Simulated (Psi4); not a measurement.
**HF-D3M(BJ)/cc-pwCVDZ (density fitting) run of C16H11NS (SMILES c1ccc2c(c1)sc1ccc(-n3cccc3)cc12)**

Aim: the energy change on altering one bond length of C16H11NS at HF-D3M(BJ)/cc-pwCVDZ (density fitting), from 2 runs. 

Program for the calculation: Psi4 1.11.

## Step 1: The system as given

The species is C16H11NS (29 atoms), meant as a singlet with charge 0. SMILES: `c1ccc2c(c1)sc1ccc(-n3cccc3)cc12`. The coordinates come from a GFN2-xTB relaxation. This is one conformer, not always the lowest.

Some bond lengths: C1–C2 1.392 Å, C2–C3 1.380 Å, C3–C4 1.392 Å, C4–C5 1.405 Å, C1–C6 1.381 Å, C5–C6 1.385 Å, C5–S7 1.750 Å, S7–C8 1.748 Å, C8–C9 1.384 Å, C9–C10 1.378 Å, C10–C11 1.403 Å, C11–N12 1.398 Å, N12–C13 1.371 Å, C13–C14 1.363 Å, C14–C15 1.412 Å, N12–C16 1.371 Å. Some angles: C1–C2–C3 120.7°, C2–C1–C6 120.7°, C2–C3–C4 119.6°, C3–C4–C5 118.8°, C3–C4–C18 129.3°, C5–C4–C18 111.9°, C4–C5–C6 121.6°, C4–C5–S7 112.7°, C6–C5–S7 125.7°, C1–C6–C5 118.5°.

## Step 2: The energy at HF-D3M(BJ)/cc-pwCVDZ (density fitting)

File calc.inp:

```
memory 3.3 GB

molecule geom {
  0 1
  C     -9.24733700     1.43543596     0.00000000
  C     -7.41760968     3.32457627     0.00000000
  C     -4.88084133     2.72326542     0.00000000
  C     -4.14205290     0.19876139     0.00000000
  C     -6.01530061    -1.68384046     0.00000000
  C     -8.56295378    -1.08355006     0.00000000
  S     -4.75377614    -4.74141733     0.00000000
  C     -1.68627821    -3.51664804     0.00000000
  C      0.53749480    -4.89365367     0.00000000
  C      2.81234711    -3.62479706     0.00000000
  C      2.92372757    -0.97528765     0.00000000
  N      5.25544174     0.26858677     0.00000000
  C      5.61989432     2.83315300     0.00000000
  C      8.14651484     3.32956515     0.00000000
  C      9.40541259     0.97791437     0.00000000
  C      7.59176684    -0.85001771     0.00000000
  C      0.67380075     0.38408683     0.00000000
  C     -1.63502884    -0.86405837     0.00000000
  H    -11.22346140     1.94205264     0.00000000
  H     -7.99424071     5.28167113     0.00000000
  H     -3.46900804     4.19581561     0.00000000
  H     -9.96885333    -2.56014426     0.00000000
  H      0.49030834    -6.93153432     0.00000000
  H      4.52443898    -4.72429641     0.00000000
  H      4.08609811     4.15076454     0.00000000
  H      9.00885356     5.16269398     0.00000000
  H     11.40895692     0.67852506     0.00000000
  H      7.83945324    -2.85673678     0.00000000
  H      0.67221338     2.41905731     0.00000000
  units bohr
  symmetry c1
  no_reorient
  no_com
}

set basis cc-pwCVDZ
set scf_type df

energy('hf-d3mbj2b')
```

The run is started by

```console
$ psi4 -i calc.inp -o calc.out -n 1
```

calc.out:

```text
[...]
  Running in c1 symmetry.
[...]
  Nuclear repulsion = 1272.093055032959683
[...]
  Multiplicity = 1
[...]
  Nalpha       = 65
  Nbeta        = 65
[...]
    Number of basis functions: 388
[...]
   @DF-RHF iter   1: -1064.52872554826149    8.49756e-01   1.79345e-03 DIIS/ADIIS
[...]
   @DF-RHF iter  10: -1064.84412627143070   -2.20601e-07   4.09369e-07 DIIS
[...]
    Orbital Energies [Eh]
    ---------------------
    Doubly Occupied:
       1A    -91.976973     2A    -15.625266     3A    -11.302286
       4A    -11.278646     5A    -11.273720     6A    -11.260133
       7A    -11.258176     8A    -11.258017     9A    -11.257900
      10A    -11.254979    11A    -11.251714    12A    -11.251245
      13A    -11.251192    14A    -11.250739    15A    -11.248837
      16A    -11.244486    17A    -11.217365    18A    -11.216238
      19A     -8.978710    20A     -6.660238    21A     -6.659632
      22A     -6.657673    23A     -1.327902    24A     -1.214074
      25A     -1.164564    26A     -1.114593    27A     -1.069711
      28A     -1.064932    29A     -1.022218    30A     -0.998290
      31A     -0.984139    32A     -0.953406    33A     -0.883680
      34A     -0.842605    35A     -0.820214    36A     -0.812213
[...]
  @DF-RHF Final Energy: -1064.84412627143070
   => Energetics <=
    Nuclear Repulsion Energy =           1272.0930550329596826
    One-Electron Energy =               -3979.5003308391496830
    Two-Electron Energy =                1643.0704509294318996
    Total Energy =                      -1064.8441262714306959
[...]
 Multipole Moments:
 ------------------------------------------------------------------------------------
     Multipole            Electronic (a.u.)      Nuclear  (a.u.)        Total (a.u.)
 ------------------------------------------------------------------------------------
 L = 1.  Multiply by 2.5417464519 to convert [e a0] to [Debye]
 Dipole X            :         68.8535591          -69.1562282           -0.3026691
 Dipole Y            :         81.0886339          -80.9352692            0.1533647
 Dipole Z            :          0.0000000            0.0000000            0.0000000
 Magnitude           :                                                    0.3393071
[...]
```

Wall time 65 s (1 thread of AMD EPYC 7R43 (Zen 3), shared host); peak memory 2 GiB.

## Step 3: The distorted shape

File input.dat:

```
memory 3300 mb

molecule {
  0 1
  C     -5.255853     0.992315     0.000000
  C     -4.287603     1.992005     0.000000
  C     -2.945203     1.673805     0.000000
  C     -2.554253     0.337895     0.000000
  C     -3.545533    -0.658335     0.000000
  C     -4.893693    -0.340675     0.000000
  S     -2.877963    -2.276335     0.000000
  C     -1.254713    -1.628215     0.000000
  C     -0.077943    -2.356895     0.000000
  C      1.125857    -1.685445     0.000000
  C      1.184797    -0.283385     0.000000
  N      2.418687     0.374845     0.000000
  C      2.611547     1.731955     0.000000
  C      3.948577     1.994645     0.000000
  C      4.614757     0.750205     0.000000
  C      3.655017    -0.217095     0.000000
  C     -0.005813     0.435965     0.000000
  C     -1.227593    -0.224525     0.000000
  H     -6.301573     1.260405     0.000000
  H     -4.592743     3.027655     0.000000
  H     -2.198093     2.453045     0.000000
  H     -5.637663    -1.122055     0.000000
  H     -0.102913    -3.435295     0.000000
  H      2.394230    -2.499990     0.000000
  H      1.799897     2.429205     0.000000
  H      4.404907     2.964695     0.000000
  H      5.674987     0.591775     0.000000
  H      3.786087    -1.279005     0.000000
  H     -0.006653     1.512825     0.000000
  symmetry c1
  no_reorient
  no_com
}

set scf_type df

e_tot, wfn = energy("hf-d3mbj2b/cc-pwCVDZ", return_wfn=True)
print_variables()
```

The run is started by

```console
$ psi4 input.dat output.dat -n 1
```

output.dat:

```text
[...]
  Running in c1 symmetry.
[...]
  Nuclear repulsion = 1270.068507838667529
[...]
  Multiplicity = 1
[...]
  Nalpha       = 65
  Nbeta        = 65
[...]
    Number of basis functions: 388
[...]
   @DF-RHF iter   1: -1064.45467760611177    7.25680e-01   1.80323e-03 ADIIS/DIIS
[...]
   @DF-RHF iter  10: -1064.77962393808320   -4.98877e-07   5.42812e-07 DIIS
[...]
    Orbital Energies [Eh]
    ---------------------
    Doubly Occupied:
       1A    -91.979361     2A    -15.625162     3A    -11.308410
       4A    -11.289952     5A    -11.280527     6A    -11.277273
       7A    -11.263051     8A    -11.262842     9A    -11.257474
      10A    -11.256812    11A    -11.255922    12A    -11.255139
      13A    -11.253352    14A    -11.252293    15A    -11.250367
      16A    -11.245955    17A    -11.216689    18A    -11.214843
      19A     -8.981060    20A     -6.662581    21A     -6.661979
      22A     -6.660009    23A     -1.327665    24A     -1.216521
      25A     -1.166259    26A     -1.115631    27A     -1.069985
      28A     -1.066223    29A     -1.023635    30A     -0.995687
      31A     -0.982846    32A     -0.955655    33A     -0.881375
      34A     -0.838619    35A     -0.820323    36A     -0.812342
[...]
  @DF-RHF Final Energy: -1064.77962393808320
   => Energetics <=
    Nuclear Repulsion Energy =           1270.0685078386675286
    One-Electron Energy =               -3975.2943377063752450
    Two-Electron Energy =                1640.9565304133966492
    Total Energy =                      -1064.7796239380832048
[...]
 Multipole Moments:
 ------------------------------------------------------------------------------------
     Multipole            Electronic (a.u.)      Nuclear  (a.u.)        Total (a.u.)
 ------------------------------------------------------------------------------------
 L = 1.  Multiply by 2.5417464519 to convert [e a0] to [Debye]
 Dipole X            :        157.0492569         -157.4935869           -0.4443300
 Dipole Y            :         24.4164726          -24.2052468            0.2112257
 Dipole Z            :         -0.0000000            0.0000000           -0.0000000
 Magnitude           :                                                    0.4919811
[...]
```

It took 63 s on 1 thread of AMD EPYC 7R43 (Zen 3), shared host; peak memory 2 GiB.

## Step 4: Results

At HF-D3M(BJ)/cc-pwCVDZ (density fitting):

| quantity | value |
| --- | --- |
| first shape: total energy | -1064.84413 Eh |
| first shape: dipole moment | 0.86 D |
| first shape: HOMO energy | -7.63 eV |
| first shape: LUMO energy | 2.18 eV |
| first shape: HOMO–LUMO gap | 9.81 eV |
| first shape: dispersion energy | -1331.92 kJ/mol |
| distorted shape: total energy | -1064.77962 Eh |
| distorted shape: dipole moment | 1.25 D |
| distorted shape: HOMO energy | -7.69 eV |
| distorted shape: LUMO energy | 2.13 eV |
| distorted shape: HOMO–LUMO gap | 9.82 eV |
| distorted shape: dispersion energy | -1339.86 kJ/mol |
| energy change with the C10–H24 bond stretched from 1.077 to 1.507 Å | 1.755 eV |

In words: With the C10–H24 bond stretched from 1.077 to 1.507 Å the energy rises by 1.76 eV (40 kcal/mol). The first shape isn't relaxed at this level, so the change isn't measured from a minimum.
